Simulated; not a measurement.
# NbHg3O4: one candidate structure, part 2 of 2

Aim: relax NbHg3O4 from this start, BaMg4Si3 type (P4/mmm, No. 123), and see where it ends.

DFT PBE, scalar-relativistic, plane waves, PAW. Earlier steps stand in the parts before.

## 4. A loose first relaxation

Input file input.yaml:

```yaml
crystal:
  lattice:
    - [3.5780327335, 0.0, 0.0]
    - [0.0, 3.5780327335, 0.0]
    - [0.0, 0.0, 9.2606385826]
  atoms:
    - { symbol: Nb, position: [0.0, 0.0, 0.0] }
    - { symbol: Hg, position: [0.0, 0.0, 0.5] }
    - { symbol: Hg, position: [0.5, 0.5, 0.2957823131] }
    - { symbol: Hg, position: [0.5, 0.5, 0.7042176869] }
    - { symbol: O, position: [0.0, 0.5, 0.126794711] }
    - { symbol: O, position: [0.5, 0.0, 0.126794711] }
    - { symbol: O, position: [0.0, 0.5, 0.873205289] }
    - { symbol: O, position: [0.5, 0.0, 0.873205289] }
basis:
  ecutwfc: 420
kpoints:
  mp_grid: { grid: [6, 6, 2] }
hamiltonian:
  xc: pbe
scf:
  occupations: { method: gaussian, width: 0.1 }
  lower_state_search: "off"
output:
  forces: true
  stress: true
  eigenvalues: true
relax:
  adjacent_minimum: "off"
  f_tol: 0.04
  max_steps: 70
  cell: { stress_tol: 0.4 }
```

Launch:

```
$ dft run input.yaml --threads 1 --pin off --max-ram 2560MiB --backend cpu --events-out ev --progress --plain --runs-dir out
```

The program printed, shortened:

```text
Warning: RAYON_NUM_THREADS=1 ignored (pool sized by the plan → 1); use --threads N
[...]
Pseudopotentials: kind: paw
Pseudopotential: Nb, paw, valence charge 13, recommended cutoff 420 eV (normal), Nb.paw
Pseudopotential: Hg, paw, valence charge 20, recommended cutoff 420 eV (normal), Hg.paw
Pseudopotential: O, paw, valence charge 6, recommended cutoff 420 eV (normal), O.paw
Functional definition: PBE
[...]
Crystal: 8 atoms, lattice volume = 118.558 Å³
Basis set: ecut = 420 eV, 2331 PW (Γ), exchange–correlation on 48×48×128 points (8 copies of the dense FFT grid, shifted against one another)
Bands: 59, of which v1, the nominal top of the filled ones, is band 49 counted from 1 (48 counted from 0)
Symmetry: 16 space group operations
Space group: P4/mmm (ITA 123), of the structure as read, at distance tolerance 4.9e-5 Å
k-points: 20 of 72
[...]
  F+E_penalty+E_count = -48259.76407517 eV   max|allowed force component| = 2.391e-2 eV/Å   (the final SCF, on the basis selected at the relaxed cell)
  cell:  # Å, volume = 118.8712 Å³
    - [3.571647367379094, 0.0, 0.0]
    - [0.0, 3.571647367379094, 0.0]
    - [0.0, 0.0, 9.318363246828726]
  atoms:
    - { symbol: Nb, position: [1.597974347430493e-35, 3.153896738349657e-37, 0.0] }
    - { symbol: Hg, position: [-2.5231173906797257e-35, 2.8385070645146916e-36, 0.49999999999999994] }
    - { symbol: Hg, position: [0.49999999999999994, 0.49999999999999994, 0.2950536046923476] }
    - { symbol: Hg, position: [0.49999999999999994, 0.49999999999999994, 0.7049463953076525] }
    - { symbol: O, position: [1.2615586953398629e-36, 0.49999999999999994, 0.12594829146120676] }
    - { symbol: O, position: [0.49999999999999994, -5.2564945639160954e-37, 0.12594829146120676] }
    - { symbol: O, position: [1.2615586953398629e-36, 0.49999999999999994, 0.8740517085387932] }
    - { symbol: O, position: [0.49999999999999994, -5.2564945639160954e-37, 0.8740517085387932] }
```

Wall time 5.7 s (1 thread of AMD EPYC 9R45 (Zen 5), shared host); peak memory 0.48 GiB.

Relaxation path:

| step | E - E(step 1) (eV/cell) | largest force component (eV/Å) | pressure (GPa) | volume (Å³) |
| --- | --- | --- | --- | --- |
| 1 | 0.0000 | 0.0688 | -0.04 | 118.56 |
| 2 | -0.0020 | 0.0242 | -0.06 | 118.87 |
| 3 | -0.0029 | 0.0239 | -0.05 | 118.87 |

Step 1 is the start. Step 3 repeats the geometry before it on a plane-wave basis chosen anew for that cell, so its energy need not be comparable with the rows above.

|  | before | after | change |
| --- | --- | --- | --- |
| a (Å) | 3.578 | 3.572 | -0.2 % |
| b (Å) | 3.578 | 3.572 | -0.2 % |
| c (Å) | 9.261 | 9.318 | +0.6 % |
| volume (Å³/atom) | 14.82 | 14.86 | +0.3 % |
| shortest distance (Å) | 2.140 | 2.137 | -0.1 % |
| space group (0.01 Å) | P4/mmm | P4/mmm | same |

The run keeps the 16 symmetry operations of the start, so it could not have lowered the symmetry.

## 5. The relaxation

Input file input.yaml:

```yaml
crystal:
  lattice:
    - [3.5716473674, 0.0, 0.0]
    - [0.0, 3.5716473674, 0.0]
    - [0.0, 0.0, 9.3183632468]
  atoms:
    - { symbol: Nb, position: [0.0, 0.0, 0.0] }
    - { symbol: Hg, position: [0.0, 0.0, 0.5] }
    - { symbol: Hg, position: [0.5, 0.5, 0.2950536047] }
    - { symbol: Hg, position: [0.5, 0.5, 0.7049463953] }
    - { symbol: O, position: [0.0, 0.5, 0.1259482915] }
    - { symbol: O, position: [0.5, 0.0, 0.1259482915] }
    - { symbol: O, position: [0.0, 0.5, 0.8740517085] }
    - { symbol: O, position: [0.5, 0.0, 0.8740517085] }
basis:
  ecutwfc: 420
kpoints:
  mp_grid: { grid: [10, 10, 4] }
hamiltonian:
  xc: pbe
scf:
  occupations: { method: gaussian, width: 0.1 }
output:
  forces: true
  stress: true
  eigenvalues: true
relax:
  adjacent_minimum: "off"
  f_tol: 0.01
  max_steps: 80
  cell: { stress_tol: 0.05 }
```

Launch:

```
$ dft run input.yaml --threads 1 --pin off --max-ram 2560MiB --backend cpu --events-out ev --progress --plain --runs-dir out
```

The program printed:

```text
Warning: RAYON_NUM_THREADS=1 ignored (pool sized by the plan → 1); use --threads N
[... 10 set-up lines as earlier in the session ...]
Crystal: 8 atoms, lattice volume = 118.871 Å³
Basis set: ecut = 420 eV, 2323 PW (Γ), exchange–correlation on 48×48×128 points (8 copies of the dense FFT grid, shifted against one another)
Bands: 59, of which v1, the nominal top of the filled ones, is band 49 counted from 1 (48 counted from 0)
[... 2 set-up lines as earlier in the session ...]
k-points: 63 of 400
[... 10 set-up lines as earlier in the session ...]
SCF iter   1: F=—  HF=-48259.815499 eV  |F-HF|=—  |Δ(HF+E_count)|=         —  Δρ=9.81e-3  dr2=3.58e-1  ethr=1.77e-3  ⟨swp⟩=5.6  Hψ=12631  notcnv=0  defer=53
preconditioner: auto → LDOS  [metal: Δε(μ)=0.030 eV  Ē_g=10.474 eV  σ=0.100 eV  W_gap=0.17  n_scr=38 (ndim 8)  ℏωp=27.5 eV  f_vac=0.023  D(μ)=2.23/eV (n_scr^D=8)  β→1.0]
SCF iter   2: F=—  HF=-48259.784177 eV  |F-HF|=—  |Δ(HF+E_count)|=   3.13e-2  Δρ=5.01e-3  dr2=2.86e-2  ethr=3.69e-4  ⟨swp⟩=1.9  Hψ=4583  notcnv=0  defer=113
SCF iter   3: F=—  HF=-48259.784750 eV  |F-HF|=—  |Δ(HF+E_count)|=   5.73e-4  Δρ=2.39e-3  dr2=7.44e-3  ethr=2.95e-5  ⟨swp⟩=2.0  Hψ=5746  notcnv=0  defer=113
SCF iter   4: F=—  HF=-48259.783586 eV  |F-HF|=—  |Δ(HF+E_count)|=   1.16e-3  Δρ=3.57e-4  dr2=2.26e-4  ethr=7.67e-6  ⟨swp⟩=1.7  Hψ=3903  notcnv=0  defer=113
SCF iter   5: F=—  HF=-48259.783597 eV  |F-HF|=—  |Δ(HF+E_count)|=   1.07e-5  Δρ=6.32e-5  dr2=6.65e-6  ethr=2.33e-7  ⟨swp⟩=2.0  Hψ=4322  notcnv=0  defer=113
SCF iter   6: F=—  HF=-48259.783434 eV  |F-HF|=—  |Δ(HF+E_count)|=   1.63e-4  Δρ=2.27e-5  dr2=8.35e-7  ethr=6.86e-9  ⟨swp⟩=2.1  Hψ=5411  notcnv=0  defer=110
SCF iter   7: F=-48259.783434 eV  HF=-48259.783434 eV  |F-HF|=5.57e-9  |Δ(HF+E_count)|=   2.35e-7  Δρ=7.15e-6  dr2=6.74e-8  ethr=1.03e-10  ⟨swp⟩=8.3  Hψ=15336  notcnv=0
SCF 1 converged in 7 iterations: F = -48259.783434 eV  dr2 = 6.74e-8
relax step   1: F+E_penalty+E_count = -48259.78343402 eV  Δ(F+E_penalty+E_count) = +0.000e0 eV  max|allowed force component| = 4.117e-2 eV/Å  Δτ_max = 0.0000 Å  P = +0.040 GPa  Ω = 118.871 Å³  (7 SCF iters, dr2 threshold 1.00e-7 eV, accepted)
Crystal: 8 atoms, lattice volume = 118.189 Å³
Initial density: handed on by an earlier stage of this run
Initial wavefunctions: those handed on with the density
iter 1 solved again at ethr=3.44e-6 eV; its pass at ethr=3.10e-3 eV (dr2=3.33e-3 eV) is discarded
SCF iter   1: F=—  HF=-48259.791144 eV  |F-HF|=—  |Δ(HF+E_count)|=         —  Δρ=2.43e-3  dr2=3.41e-3  ethr=3.44e-6  ⟨swp⟩=2.0  Hψ=18158  notcnv=0
preconditioner: auto → LDOS  [metal: Δε(μ)=0.012 eV  Ē_g=10.525 eV  σ=0.100 eV  W_gap=0.07  n_scr=38 (ndim 8)  ℏωp=27.5 eV  f_vac=0.026  D(μ)=3.12/eV (n_scr^D=18)  β→1.0]
SCF iter   2: F=—  HF=-48259.791120 eV  |F-HF|=—  |Δ(HF+E_count)|=   2.40e-5  Δρ=1.14e-3  dr2=2.26e-3  ethr=3.44e-6  ⟨swp⟩=2.0  Hψ=6150  notcnv=0
SCF iter   3: F=—  HF=-48259.790509 eV  |F-HF|=—  |Δ(HF+E_count)|=   6.11e-4  Δρ=3.09e-4  dr2=1.09e-4  ethr=2.33e-6  ⟨swp⟩=2.0  Hψ=6144  notcnv=0
SCF iter   4: F=—  HF=-48259.790353 eV  |F-HF|=—  |Δ(HF+E_count)|=   1.56e-4  Δρ=6.46e-5  dr2=6.54e-6  ethr=1.13e-7  ⟨swp⟩=2.0  Hψ=5415  notcnv=0
SCF iter   5: F=—  HF=-48259.790352 eV  |F-HF|=—  |Δ(HF+E_count)|=   2.73e-7  Δρ=2.55e-5  dr2=1.03e-6  ethr=6.74e-9  ⟨swp⟩=2.0  Hψ=5227  notcnv=0
SCF iter   6: F=-48259.790352 eV  HF=-48259.790352 eV  |F-HF|=3.59e-8  |Δ(HF+E_count)|=   2.89e-8  Δρ=7.97e-6  dr2=9.82e-8  ethr=4.52e-10  ⟨swp⟩=5.2  Hψ=12429  notcnv=0
SCF 2 converged in 6 iterations: F = -48259.790352 eV  dr2 = 9.82e-8
relax step   2: F+E_penalty+E_count = -48259.79035227 eV  Δ(F+E_penalty+E_count) = -6.918e-3 eV  max|allowed force component| = 2.570e-2 eV/Å  Δτ_max = 0.0215 Å  P = +0.081 GPa  Ω = 118.189 Å³  energy of the carried Pulay correction = +1.835e-3 eV  (6 SCF iters, dr2 threshold 4.39e-7 eV, accepted)
Crystal: 8 atoms, lattice volume = 117.921 Å³
Basis set: ecut = 420 eV, 2311 PW (Γ), exchange–correlation on 48×48×128 points (8 copies of the dense FFT grid, shifted against one another)
iter 1 solved again at ethr=6.13e-6 eV; its pass at ethr=3.10e-3 eV (dr2=5.95e-3 eV) is discarded
SCF iter   1: F=—  HF=-48259.792436 eV  |F-HF|=—  |Δ(HF+E_count)|=         —  Δρ=2.06e-3  dr2=6.27e-3  ethr=6.13e-6  ⟨swp⟩=2.0  Hψ=17936  notcnv=0
preconditioner: auto → LDOS  [metal: Δε(μ)=0.013 eV  Ē_g=10.521 eV  σ=0.100 eV  W_gap=0.07  n_scr=38 (ndim 8)  ℏωp=27.6 eV  f_vac=0.026  D(μ)=2.77/eV (n_scr^D=16)  β→1.0]
SCF iter   2: F=—  HF=-48259.791915 eV  |F-HF|=—  |Δ(HF+E_count)|=   5.21e-4  Δρ=3.96e-4  dr2=1.72e-4  ethr=6.13e-6  ⟨swp⟩=1.1  Hψ=3721  notcnv=0
SCF iter   3: F=—  HF=-48259.791988 eV  |F-HF|=—  |Δ(HF+E_count)|=   7.28e-5  Δρ=3.86e-4  dr2=2.04e-4  ethr=1.78e-7  ⟨swp⟩=2.0  Hψ=6037  notcnv=0
SCF iter   4: F=—  HF=-48259.791958 eV  |F-HF|=—  |Δ(HF+E_count)|=   2.99e-5  Δρ=1.29e-4  dr2=2.48e-5  ethr=1.78e-7  ⟨swp⟩=2.2  Hψ=5950  notcnv=0
SCF iter   5: F=—  HF=-48259.791882 eV  |F-HF|=—  |Δ(HF+E_count)|=   7.55e-5  Δρ=1.97e-5  dr2=4.79e-7  ethr=2.56e-8  ⟨swp⟩=2.0  Hψ=4133  notcnv=0
SCF iter   6: F=-48259.791882 eV  HF=-48259.791882 eV  |F-HF|=3.15e-9  |Δ(HF+E_count)|=   6.38e-8  Δρ=4.19e-6  dr2=2.06e-8  ethr=1.45e-10  ⟨swp⟩=4.8  Hψ=13415  notcnv=0
SCF 3 converged in 6 iterations: F = -48259.791882 eV  dr2 = 2.06e-8
relax step   3: F+E_penalty+E_count = -48259.79188215 eV  Δ(F+E_penalty+E_count) = -1.530e-3 eV  max|allowed force component| = 2.152e-2 eV/Å  Δτ_max = 0.0116 Å  P = -0.093 GPa  Ω = 117.921 Å³  energy of the carried Pulay correction = +2.557e-3 eV  (6 SCF iters, dr2 threshold 1.41e-7 eV, accepted)
[... 11 lines left out ...]
relax step   4: F+E_penalty+E_count = -48259.79283018 eV  Δ(F+E_penalty+E_count) = -9.480e-4 eV  max|allowed force component| = 2.140e-2 eV/Å  Δτ_max = 0.0015 Å  P = +0.009 GPa  Ω = 117.783 Å³  energy of the carried Pulay correction = +2.931e-3 eV  (6 SCF iters, dr2 threshold 1.85e-7 eV, accepted)
[... 9 lines left out ...]
relax step   5: F+E_penalty+E_count = -48259.79266470 eV  Δ(F+E_penalty+E_count) = +1.655e-4 eV  max|allowed force component| = 1.895e-3 eV/Å  Δτ_max = 0.0018 Å  P = -0.010 GPa  Ω = 117.870 Å³  energy of the carried Pulay correction = +2.695e-3 eV  (5 SCF iters, dr2 threshold 2.86e-8 eV, accepted)
[... 10 lines left out ...]
relax step   6: F+E_penalty+E_count = -48259.79093688 eV  Δ(F+E_penalty+E_count) = +1.728e-3 eV  max|allowed force component| = 1.948e-3 eV/Å  Δτ_max = 0.0000 Å  P = -0.037 GPa  Ω = 117.870 Å³  stress off target by 1.30e-1 GPa  SCF on the basis re-selected at this cell (its energy is not comparable with the rows above)  (6 SCF iters)
[... 10 lines left out ...]
relax step   7: F+E_penalty+E_count = -48259.79136198 eV  Δ(F+E_penalty+E_count) = -4.251e-4 eV  max|allowed force component| = 2.347e-3 eV/Å  Δτ_max = 0.0028 Å  P = +0.020 GPa  Ω = 117.731 Å³  energy of the carried Pulay correction = +3.299e-4 eV  (5 SCF iters, dr2 threshold 4.22e-8 eV, accepted)
iter 1 solved again at ethr=4.02e-8 eV; its pass at ethr=3.10e-3 eV (dr2=3.90e-5 eV) is discarded
SCF iter   1: F=—  HF=-48259.791094 eV  |F-HF|=—  |Δ(HF+E_count)|=         —  Δρ=1.25e-5  dr2=3.26e-8  ethr=4.02e-8  ⟨swp⟩=3.3  Hψ=22232  notcnv=0
preconditioner: auto → LDOS  [metal: Δε(μ)=0.017 eV  Ē_g=10.531 eV  σ=0.100 eV  W_gap=0.10  n_scr=38 (ndim 8)  ℏωp=27.6 eV  f_vac=0.026  D(μ)=2.89/eV (n_scr^D=18)  β→1.0]
SCF iter   2: F=—  HF=-48259.791022 eV  |F-HF|=—  |Δ(HF+E_count)|=   7.23e-5  Δρ=3.40e-6  dr2=6.96e-9  ethr=3.36e-11  ⟨swp⟩=2.9  Hψ=7234  notcnv=0
SCF iter   3: F=—  HF=-48259.791022 eV  |F-HF|=—  |Δ(HF+E_count)|=   4.38e-9  Δρ=1.50e-6  dr2=2.68e-9  ethr=7.17e-12  ⟨swp⟩=2.0  Hψ=6536  notcnv=0
SCF iter   4: F=—  HF=-48259.791022 eV  |F-HF|=—  |Δ(HF+E_count)|=  2.18e-11  Δρ=6.90e-7  dr2=6.55e-10  ethr=2.77e-12  ⟨swp⟩=2.0  Hψ=5906  notcnv=0
SCF iter   5: F=—  HF=-48259.791022 eV  |F-HF|=—  |Δ(HF+E_count)|=  3.64e-11  Δρ=2.84e-7  dr2=1.00e-10  ethr=1.00e-12  ⟨swp⟩=1.1  Hψ=3721  notcnv=0
SCF iter   6: F=-48259.791022 eV  HF=-48259.791022 eV  |F-HF|=7.28e-12  |Δ(HF+E_count)|=  2.91e-11  Δρ=7.78e-8  dr2=8.12e-12  ethr=1.00e-12  ⟨swp⟩=4.2  Hψ=11930  notcnv=0
SCF 8 converged in 6 iterations: F = -48259.791022 eV  dr2 = 8.12e-12
relax step   8: F+E_penalty+E_count = -48259.79102178 eV  Δ(F+E_penalty+E_count) = +3.402e-4 eV  max|allowed force component| = 2.363e-3 eV/Å  Δτ_max = 0.0000 Å  P = +0.018 GPa  Ω = 117.731 Å³  stress off target by 2.25e-2 GPa  SCF on the basis re-selected at this cell (its energy is not comparable with the rows above)  (6 SCF iters)
basis re-selected at this cell: Δ(F+E_penalty+E_count) = +3.402e-4 eV, ΔP = -0.003 GPa vs the last step (what re-selecting the basis moved, of the pressure what is left beyond the Pulay correction that the steps carried, after the strain that the cell walked since its last selection, with what the two solves' SCF thresholds leave and, on support functions, any second-order correction that the steps lacked; it is no measure of the basis error at this ecutwfc). This SCF's stress stands 2.25e-2 GPa from its target on what of the cell is left free (relax.cell.stress_tol is 5.00e-2 GPa) and its largest allowed force component is 2.36e-3 eV/Å (relax.f_tol is 1.00e-2 eV/Å): within both
SCF converged after 6 iterations
Free energy (F): -48259.791022 eV
Harris-Foulkes:  -48259.791022 eV  (|F-HF|=7.28e-12)
Internal energy: -48259.776586 eV  (E = F + TS)
E sigma→0 (E₀):  -48259.783804 eV
Entropy (-TS):   -0.014436 eV (-1.805 meV/atom)
Fermi energy:    12.908548 eV
--- Per-component energies (eV) ---
  E_band       = -1272.951719
  E_kinetic    = 2895.995869
  E_local      = -9534.060341  (includes V_loc(G=0)·N_el)
  E_nonlocal   = 526.898695
  E_hartree    = 3889.506047
  E_xc         = -1128.962267
  E_vxc        = -1372.555006  (∫ρ·V_xc dr)
  E_paw        = -33535.013492  (= ΣΔE_a)
  E_vpaw       = -1568.255604  (= ΣTr[D̂ρ^β])
  E_aug_tail   = 0.012458  (compensation charges beyond the density's cutoff)
  E_ewald      = -11374.153555
  E_smearing   = -0.014436  (= −TS)
  E_closure    = 0.000000  (closes the sum)
  Σ components = -48259.791022   (vs F -48259.791022, Δ=0.00e0)
--- Forces (eV/Å), atoms counted from 1 ---
  atom   1  Nb    -0.00000000     0.00000000     0.00000000
  atom   2  Hg     0.00000000     0.00000000     0.00000000
  atom   3  Hg     0.00000000     0.00000000     0.00236301
  atom   4  Hg     0.00000000     0.00000000    -0.00236301
  atom   5  O      0.00000000     0.00000000     0.00052014
  atom   6  O      0.00000000     0.00000000     0.00052014
  atom   7  O      0.00000000     0.00000000    -0.00052014
  atom   8  O      0.00000000     0.00000000    -0.00052014
  max |Σ_I F_I| component: 8.33e-17 eV/Å
--- Stress (GPa, compression-positive) ---
        0.022451       0.000000       0.000000
        0.000000       0.022451       0.000000
        0.000000       0.000000       0.008430
  P = ⅓ Tr σ = 0.0178 GPa (0.178 kbar)
--- Band table (eV; the first three rows and the last of 63) ---
  k-point 0: bands = ["-101.7269", "-101.0905", "-101.0905", "-50.1791", "-50.1623", "-50.1623", "-49.5681", "-49.5681", "-49.5680", "-49.5680", "-49.5650", "-49.5634", "-43.1403", "-19.2081", "-19.0133", "-19.0133", "-5.7827", "-4.5606", "-4.2277", "-3.1406", "4.9630", "5.5162", "5.6771", "6.0198", "6.0198", "6.3696", "6.4197", "6.4197", "6.4553", "6.4662", "6.4973", "6.6667", "6.6667", "7.1673", "7.1724", "7.4525", "7.8572", "8.2145", "8.2145", "8.6795", "9.4702", "9.7675", "9.7675", "12.1945", "12.1945", "12.3877", "12.3877", "12.6965", "12.7279", "14.2837", "14.2955", "16.4231", "18.8880", "18.9743", "18.9743", "19.0142", "19.0142", "20.4474", "20.8181"]
  k-point 1: bands = ["-101.7269", "-101.0905", "-101.0905", "-50.1791", "-50.1623", "-50.1623", "-49.5681", "-49.5681", "-49.5680", "-49.5680", "-49.5650", "-49.5634", "-43.1403", "-19.2081", "-19.0133", "-19.0133", "-5.7820", "-4.5619", "-4.2276", "-3.1406", "5.0830", "5.5706", "5.6901", "6.0443", "6.0443", "6.1859", "6.2213", "6.3105", "6.3105", "6.3697", "6.7332", "6.7899", "6.7899", "7.1669", "7.1751", "7.4529", "7.5582", "8.1352", "8.1352", "9.4256", "9.4598", "9.8280", "9.8280", "11.9605", "12.2031", "12.2031", "12.3570", "12.3570", "12.6982", "14.2837", "14.7151", "16.5630", "18.6209", "18.6209", "18.8883", "19.4642", "19.4642", "19.9922", "21.0803"]
  k-point 2: bands = ["-101.7269", "-101.0905", "-101.0905", "-50.1791", "-50.1623", "-50.1623", "-49.5681", "-49.5681", "-49.5680", "-49.5680", "-49.5650", "-49.5634", "-43.1403", "-19.2081", "-19.0133", "-19.0133", "-5.7813", "-4.5631", "-4.2276", "-3.1407", "5.2588", "5.6513", "5.8143", "5.8160", "6.0158", "6.0856", "6.0856", "6.2174", "6.2174", "6.3698", "6.8326", "6.8850", "6.8850", "7.1664", "7.1776", "7.4321", "7.4532", "8.0541", "8.0541", "9.4488", "9.8856", "9.8856", "10.5757", "10.7674", "12.2163", "12.2163", "12.3205", "12.3205", "12.6989", "14.2837", "14.9697", "16.7475", "18.4848", "18.4848", "18.8881", "19.6690", "19.7087", "19.7087", "21.1083"]
  k-point 62: bands = ["-101.7268", "-101.0904", "-101.0904", "-50.1784", "-50.1660", "-50.1660", "-49.5718", "-49.5718", "-49.5716", "-49.5716", "-49.5643", "-49.5630", "-43.1238", "-19.2127", "-19.2127", "-19.1272", "-4.2558", "-4.2558", "-4.2426", "-4.2426", "5.4602", "5.7702", "5.7702", "5.7982", "5.8898", "6.0021", "6.6780", "6.6780", "6.8298", "6.9118", "6.9224", "7.1317", "7.1317", "7.3136", "7.3156", "7.8166", "7.9915", "8.3987", "9.3354", "9.8293", "9.8720", "9.8720", "10.5222", "10.5222", "12.2267", "12.2435", "12.9437", "13.2495", "13.2934", "13.6386", "14.4828", "14.6230", "14.6230", "16.4300", "16.8949", "16.8949", "18.5208", "18.5400", "18.8941"]
--- Relaxed structure (6 steps of the walk, 6 accepted, 2 SCFs on fresh bases) ---
  F+E_penalty+E_count = -48259.79102178 eV   max|allowed force component| = 2.363e-3 eV/Å   (the final SCF, on the basis selected at the relaxed cell)
  cell:  # Å, volume = 117.7310 Å³
    - [3.5887592162264723, 4.8090523545408333e-35, 0.0]
    - [4.8090523545408333e-35, 3.5887592162264723, 0.0]
    - [0.0, 0.0, 9.141177492103097]
  atoms:
    - { symbol: Nb, position: [-1.0423833388217566e-34, -2.6987696951055835e-37, -2.2543033079463193e-20] }
    - { symbol: Hg, position: [1.0766116373938274e-34, -9.017840200718658e-37, 0.49999999999999994] }
    - { symbol: Hg, position: [0.5, 0.5, 0.2989084291466407] }
    - { symbol: Hg, position: [0.5, 0.5, 0.7010915708533592] }
    - { symbol: O, position: [-1.0581810150857892e-34, 0.5, 0.12828519331875346] }
    - { symbol: O, position: [0.5, -1.1124197035922997e-36, 0.12828519331875346] }
    - { symbol: O, position: [-3.8414682782039475e-35, 0.5, 0.8717148066812465] }
    - { symbol: O, position: [0.5, -7.852761576246246e-36, 0.8717148066812465] }
```

Run time: 43 s. Hardware: 1 thread of AMD EPYC 9R45 (Zen 5), shared host; peak memory 0.67 GiB.

The steps of the relaxation:

```csv
step,energy from step 1 (eV/cell),largest force component (eV/Å),pressure (GPa),volume (Å³)
1,0.0000,0.0412,0.04,118.87
2,-0.0069,0.0257,0.08,118.19
3,-0.0084,0.0215,-0.09,117.92
4,-0.0094,0.0214,0.01,117.78
5,-0.0092,0.0019,-0.01,117.87
6,-0.0075,0.0019,-0.04,117.87
7,-0.0079,0.0023,0.02,117.73
8,-0.0076,0.0024,0.02,117.73
```

Step 1 is the start. Steps 6, 8 each repeat the geometry before them on a plane-wave basis chosen anew, so the energy can jump there without any move.

|  | before | after | change |
| --- | --- | --- | --- |
| a (Å) | 3.572 | 3.589 | +0.5 % |
| b (Å) | 3.572 | 3.589 | +0.5 % |
| c (Å) | 9.318 | 9.141 | -1.9 % |
| volume (Å³/atom) | 14.86 | 14.72 | -1.0 % |
| shortest distance (Å) | 2.137 | 2.144 | +0.3 % |
| space group (0.01 Å) | P4/mmm | P4/mmm | same |

Forces and stress were held to the start's 16 operations: a distortion of lower symmetry was not tested.

## 6. Results

The summary covers parts 1 to 2. Changes of volume or cell count from the first structure of part 1.

Formation energies count from the elements, computed with the same settings in runs not shown here.

```
                          quantity                                                                      value
                              cell  a = 3.589 Å, b = 3.589 Å, c = 9.141 Å, α = 90.00°, β = 90.00°, γ = 90.00°
                       space group                                                           P4/mmm (No. 123)
                            volume                                                              14.72 Å³/atom
                   gap on the mesh                                                               none (metal)
formation energy from the elements                                                             -0.912 eV/atom
```

What this shows: The space group stayed P4/mmm, and from the first guess the volume went from 17.20 to 14.72 Å³/atom. With -0.91 eV/atom it lies under the elements, which doesn't yet make it stable against other compounds of them. Spin-orbit coupling is left out for Hg. The final runs have no spin polarisation, so a magnetic state may lie lower.
